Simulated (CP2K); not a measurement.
**CH2FNOSi (SMILES O=C=N[SiH2]F): PBE0/TZV2P-MOLOPT-PBE0-GTH (core potential)**

Aim: the energy change on altering one bond length of CH2FNOSi at PBE0/TZV2P-MOLOPT-PBE0-GTH (core potential), from 2 runs. 

The results are computed with CP2K 2026.2.

### Step 1. The structure to begin with

CH2FNOSi has 7 atoms, charge 0, and is taken as a singlet. As SMILES, `O=C=N[SiH2]F`. The coordinates come from a PBE0-D4/def2-TZVP relaxation. This is one conformer, not always the lowest.

Bond lengths: O1–C2 1.162 Å, C2–N3 1.195 Å, N3–Si4 1.694 Å, Si4–F5 1.591 Å, Si4–H6 1.475 Å, Si4–H7 1.475 Å. Angles: O1–C2–N3 178.4°, C2–N3–Si4 166.0°, N3–Si4–F5 109.2°, N3–Si4–H6 109.0°, N3–Si4–H7 109.0°, F5–Si4–H6 108.2°, F5–Si4–H7 108.2°, H6–Si4–H7 113.2°.

### Step 2. The energy at PBE0/TZV2P-MOLOPT-PBE0-GTH (core potential)

Contents of molecule.xyz:

```xyz
7

O     -0.573800    -2.908000    -0.552000
C     -0.306900    -1.816900    -0.256100
N     -0.019000    -0.706200     0.076100
Si     0.212100     0.968300     0.188900
F     -0.420200     1.671000    -1.091000
H     -0.490300     1.470300     1.384800
H      1.659300     1.253600     0.203700
```

Contents of molecule.inp:

```
&FORCE_EVAL
    METHOD QS
    &DFT
        BASIS_SET_FILE_NAME BASIS_MOLOPT_UZH
        BASIS_SET_FILE_NAME BASIS_ADMM_UZH
        POTENTIAL_FILE_NAME POTENTIAL_UZH
        CHARGE 0
        MULTIPLICITY 1
        &QS
            METHOD GPW
            EPS_DEFAULT 1.0E-10
        &END QS
        &MGRID
            CUTOFF 400
            REL_CUTOFF 50
            NGRIDS 4
        &END MGRID
        &POISSON
            PERIODIC NONE
            POISSON_SOLVER MULTIPOLE
        &END POISSON
        &SCF
            SCF_GUESS ATOMIC
            EPS_SCF 1.0E-06
            MAX_SCF 30
            &OT ON
                MINIMIZER DIIS
                PRECONDITIONER FULL_ALL
            &END OT
            &OUTER_SCF
                EPS_SCF 1.0E-06
                MAX_SCF 10
            &END OUTER_SCF
        &END SCF
        &XC
            &XC_FUNCTIONAL
                &PBE
                    SCALE_X 0.75
                    SCALE_C 1.0
                &END PBE
            &END XC_FUNCTIONAL
            &HF
                FRACTION 0.25
                &SCREENING
                    EPS_SCHWARZ 1.0E-09
                    SCREEN_ON_INITIAL_P F
                &END SCREENING
                &INTERACTION_POTENTIAL
                    POTENTIAL_TYPE COULOMB
                &END INTERACTION_POTENTIAL
                &MEMORY
                    MAX_MEMORY 1050
                &END MEMORY
            &END HF
        &END XC
        &AUXILIARY_DENSITY_MATRIX_METHOD
            ADMM_TYPE ADMMS
            EXCH_CORRECTION_FUNC PBEX
        &END AUXILIARY_DENSITY_MATRIX_METHOD
        &PRINT
            &MOMENTS
                PERIODIC F
                REFERENCE COM
                MAX_MOMENT 1
            &END MOMENTS
            &MO_CUBES
                NLUMO 5
                NHOMO -1
                WRITE_CUBE F
            &END MO_CUBES
            &HIRSHFELD OFF
            &END HIRSHFELD
        &END PRINT
    &END DFT
    &SUBSYS
        &CELL
            ABC [angstrom] 9.2 11.6 9.5
            PERIODIC NONE
        &END CELL
        &TOPOLOGY
            COORD_FILE_NAME molecule.xyz
            COORD_FILE_FORMAT XYZ
            &CENTER_COORDINATES
            &END CENTER_COORDINATES
        &END TOPOLOGY
        &KIND O
            BASIS_SET ORB TZV2P-MOLOPT-PBE0-GTH-q6
            BASIS_SET AUX_FIT admm-tzp-q6
            POTENTIAL GTH-PBE0-q6
        &END KIND
        &KIND C
            BASIS_SET ORB TZV2P-MOLOPT-PBE0-GTH-q4
            BASIS_SET AUX_FIT admm-tzp-q4
            POTENTIAL GTH-PBE0-q4
        &END KIND
        &KIND N
            BASIS_SET ORB TZV2P-MOLOPT-PBE0-GTH-q5
            BASIS_SET AUX_FIT admm-tzp-q5
            POTENTIAL GTH-PBE0-q5
        &END KIND
        &KIND Si
            BASIS_SET ORB TZV2P-MOLOPT-PBE0-GTH-q4
            BASIS_SET AUX_FIT admm-tzp-q4
            POTENTIAL GTH-PBE0-q4
        &END KIND
        &KIND F
            BASIS_SET ORB TZV2P-MOLOPT-PBE0-GTH-q7
            BASIS_SET AUX_FIT admm-tzp-q7
            POTENTIAL GTH-PBE0-q7
        &END KIND
        &KIND H
            BASIS_SET ORB TZV2P-MOLOPT-PBE0-GTH-q1
            BASIS_SET AUX_FIT admm-tzp-q1
            POTENTIAL GTH-PBE0-q1
        &END KIND
    &END SUBSYS
&END FORCE_EVAL

&GLOBAL
    PROJECT_NAME molecule
    RUN_TYPE ENERGY
    PRINT_LEVEL MEDIUM
&END GLOBAL
```

Command:

```sh
$ OMP_NUM_THREADS=1 cp2k.psmp molecule.inp > molecule.out
```

Output:

```text
CP2K| version string:                                       CP2K version 2026.2
[...]
 GLOBAL| Method name                                                        CP2K
[...]
 GLOBAL| Run type                                                         ENERGY
[...]
 DFT| Spin restricted Kohn-Sham (RKS) calculation                            RKS
 DFT| Multiplicity                                                             1
[...]
 DFT| Charge                                                                   0
[...]
 FUNCTIONAL| PBE:
 QS| Method:                                                                 GPW
[...]
 QS| Density cutoff [a.u.]:                                                200.0
[...]
 QS| Relative density cutoff [a.u.]:                                        25.0
[...]
                             - Atoms:                                          7
[...]
                             - Spherical basis functions:                    173
[...]
 Number of electrons:                                                         28
[...]
     1 OT DIIS     0.15E+00    5.9     0.11320836       -58.5138583667 -5.85E+01
[...]
    19 OT DIIS     0.15E+00    2.7     0.00000097       -61.0314189344 -5.51E-10
  *** SCF run converged in    19 steps ***
[...]
  Overlap energy of the core charge distribution:               0.00000507926404
  Self energy of the core charge distribution:               -157.78916291577536
  Core Hamiltonian energy:                                     44.67197036286051
  Hartree energy:                                              66.41077425427412
  Exchange-correlation energy:                                -11.01785295807132
  Hartree-Fock Exchange energy:                                -3.30715275698103
  Total energy:                                               -61.03141893442904
[...]
                     Mulliken Population Analysis
 #  Atom  Element  Kind  Atomic population                           Net charge
       1     O        1          6.173994                             -0.173994
       2     C        2          3.754045                              0.245955
       3     N        3          5.372305                             -0.372305
       4     Si       4          3.210013                              0.789987
       5     F        5          7.375383                             -0.375383
       6     H        6          1.057277                             -0.057277
       7     H        6          1.056984                             -0.056984
 # Total charge                             28.000000                 -0.000000
[...]
  Dipole moment [Debye]
    X=  0.7908976E+00 Y=  0.1069324E+01 Z=  0.1236547E+01  Total=      1.8160452
[...]
 WARNING : did not converge in ot_eigensolver
 number of iterations          299  exceeded maximum
 current gradient / target gradient   1.1123156546831341E-003  /    1.0000000000000001E-005
[...]
 HOMO - LUMO gap [eV] :    8.615597
 ENERGY| Total FORCE_EVAL ( QS ) energy [hartree]            -61.031418934429041
[...]
```

Wall time 59 s (1 thread of Arm Neoverse V1, shared host); peak memory 1 GiB.

### Step 3. The distorted shape at the same level

Contents of job.inp:

```
&GLOBAL
   PROJECT job
   RUN_TYPE ENERGY
   PRINT_LEVEL MEDIUM
&END GLOBAL

&FORCE_EVAL
   METHOD QS
   &DFT
      BASIS_SET_FILE_NAME BASIS_MOLOPT_UZH
      BASIS_SET_FILE_NAME BASIS_ADMM_UZH
      POTENTIAL_FILE_NAME POTENTIAL_UZH
      CHARGE 0
      MULTIPLICITY 1
      &QS
         METHOD GPW
         EPS_DEFAULT 1.0E-10
      &END QS
      &MGRID
         CUTOFF 400
         REL_CUTOFF 50
         NGRIDS 4
      &END MGRID
      &POISSON
         PERIODIC NONE
         POISSON_SOLVER MULTIPOLE
      &END POISSON
      &SCF
         SCF_GUESS ATOMIC
         EPS_SCF 1.0E-06
         MAX_SCF 40
         &OT ON
            MINIMIZER DIIS
            PRECONDITIONER FULL_ALL
         &END OT
         &OUTER_SCF
            EPS_SCF 1.0E-06
            MAX_SCF 8
         &END OUTER_SCF
      &END SCF
      &XC
         &XC_FUNCTIONAL
            &PBE
               SCALE_X 0.75
               SCALE_C 1.0
            &END PBE
         &END XC_FUNCTIONAL
         &HF
            FRACTION 0.25
            &SCREENING
               EPS_SCHWARZ 1.0E-09
               SCREEN_ON_INITIAL_P F
            &END SCREENING
            &INTERACTION_POTENTIAL
               POTENTIAL_TYPE COULOMB
            &END INTERACTION_POTENTIAL
            &MEMORY
               MAX_MEMORY 1050
            &END MEMORY
         &END HF
      &END XC
      &AUXILIARY_DENSITY_MATRIX_METHOD
         ADMM_TYPE ADMMS
         EXCH_CORRECTION_FUNC PBEX
      &END AUXILIARY_DENSITY_MATRIX_METHOD
      &PRINT
         &MOMENTS
            PERIODIC F
            REFERENCE COM
            MAX_MOMENT 1
         &END MOMENTS
         &MO_CUBES
            NLUMO 3
            NHOMO -1
            WRITE_CUBE F
         &END MO_CUBES
         &HIRSHFELD OFF
         &END HIRSHFELD
      &END PRINT
   &END DFT
   &SUBSYS
      &CELL
         ABC [angstrom] 9.4 12.1 9.5
         PERIODIC NONE
      &END CELL
      &COORD
         O     -0.707253    -3.453564    -0.699954
         C     -0.306900    -1.816900    -0.256100
         N     -0.019000    -0.706200     0.076100
         Si     0.212100     0.968300     0.188900
         F     -0.420200     1.671000    -1.091000
         H     -0.490300     1.470300     1.384800
         H      1.659300     1.253600     0.203700
      &END COORD
      &TOPOLOGY
         &CENTER_COORDINATES
         &END CENTER_COORDINATES
      &END TOPOLOGY
      &KIND O
         BASIS_SET ORB TZV2P-MOLOPT-PBE0-GTH-q6
         BASIS_SET AUX_FIT admm-tzp-q6
         POTENTIAL GTH-PBE0-q6
      &END KIND
      &KIND C
         BASIS_SET ORB TZV2P-MOLOPT-PBE0-GTH-q4
         BASIS_SET AUX_FIT admm-tzp-q4
         POTENTIAL GTH-PBE0-q4
      &END KIND
      &KIND N
         BASIS_SET ORB TZV2P-MOLOPT-PBE0-GTH-q5
         BASIS_SET AUX_FIT admm-tzp-q5
         POTENTIAL GTH-PBE0-q5
      &END KIND
      &KIND Si
         BASIS_SET ORB TZV2P-MOLOPT-PBE0-GTH-q4
         BASIS_SET AUX_FIT admm-tzp-q4
         POTENTIAL GTH-PBE0-q4
      &END KIND
      &KIND F
         BASIS_SET ORB TZV2P-MOLOPT-PBE0-GTH-q7
         BASIS_SET AUX_FIT admm-tzp-q7
         POTENTIAL GTH-PBE0-q7
      &END KIND
      &KIND H
         BASIS_SET ORB TZV2P-MOLOPT-PBE0-GTH-q1
         BASIS_SET AUX_FIT admm-tzp-q1
         POTENTIAL GTH-PBE0-q1
      &END KIND
   &END SUBSYS
&END FORCE_EVAL
```

Command:

```sh
$ OMP_NUM_THREADS=1 cp2k.psmp -i job.inp > job.out 2>&1
```

Output (excerpt; [...] marks lines left out):

```text
CP2K| version string:                                       CP2K version 2026.2
[...]
 GLOBAL| Method name                                                        CP2K
[...]
 GLOBAL| Run type                                                         ENERGY
[...]
 DFT| Spin restricted Kohn-Sham (RKS) calculation                            RKS
 DFT| Multiplicity                                                             1
[...]
 DFT| Charge                                                                   0
[...]
 FUNCTIONAL| PBE:
 QS| Method:                                                                 GPW
[...]
 QS| Density cutoff [a.u.]:                                                200.0
[...]
 QS| Relative density cutoff [a.u.]:                                        25.0
[...]
                             - Atoms:                                          7
[...]
                             - Spherical basis functions:                    173
[...]
 Number of electrons:                                                         28
[...]
     1 OT DIIS     0.15E+00    6.2     0.15009273       -57.5821358912 -5.76E+01
[...]
     8 OT DIIS     0.15E+00    3.1     0.00000068       -60.8440918292 -8.22E-10
  *** SCF run converged in     8 steps ***
[...]
  Overlap energy of the core charge distribution:               0.00000316367559
  Self energy of the core charge distribution:               -157.78916291577536
  Core Hamiltonian energy:                                     43.72845248495923
  Hartree energy:                                              67.23540760999238
  Exchange-correlation energy:                                -10.79563599721217
  Hartree-Fock Exchange energy:                                -3.22315617479819
  Total energy:                                               -60.84409182915853
[...]
                     Mulliken Population Analysis
 #  Atom  Element  Kind  Atomic population                           Net charge
       1     O        1          6.425538                             -0.425538
       2     C        2          3.723333                              0.276667
       3     N        3          5.200345                             -0.200345
[...]
  Dipole moment [Debye]
    X=  0.1576786E+01 Y=  0.4399907E+01 Z=  0.2076174E+01  Total=      5.1142871
[...]
 HOMO - LUMO gap [eV] :    5.925540
 ENERGY| Total FORCE_EVAL ( QS ) energy [hartree]            -60.844091829158529
[...]
```

Run time: 2.5 min. Hardware: 1 thread of Arm Neoverse V1, shared host; peak memory 1 GiB.

### Step 4. Summary of results

Level: PBE0/TZV2P-MOLOPT-PBE0-GTH (core potential).

| quantity | value |
| --- | --- |
| first shape: total energy | -61.03142 Eh |
| first shape: dipole moment | 1.82 D |
| first shape: HOMO energy | -8.93 eV |
| first shape: LUMO energy | -0.31 eV |
| first shape: HOMO–LUMO gap | 8.62 eV |
| distorted shape: total energy | -60.84409 Eh |
| distorted shape: dipole moment | 5.11 D |
| distorted shape: HOMO energy | -8.10 eV |
| distorted shape: LUMO energy | -2.17 eV |
| distorted shape: HOMO–LUMO gap | 5.93 eV |
| energy change with the O1–C2 bond stretched from 1.162 to 1.742 Å | 5.097 eV |

With the O1–C2 bond stretched from 1.162 to 1.742 Å the energy rises by 5.10 eV (118 kcal/mol).
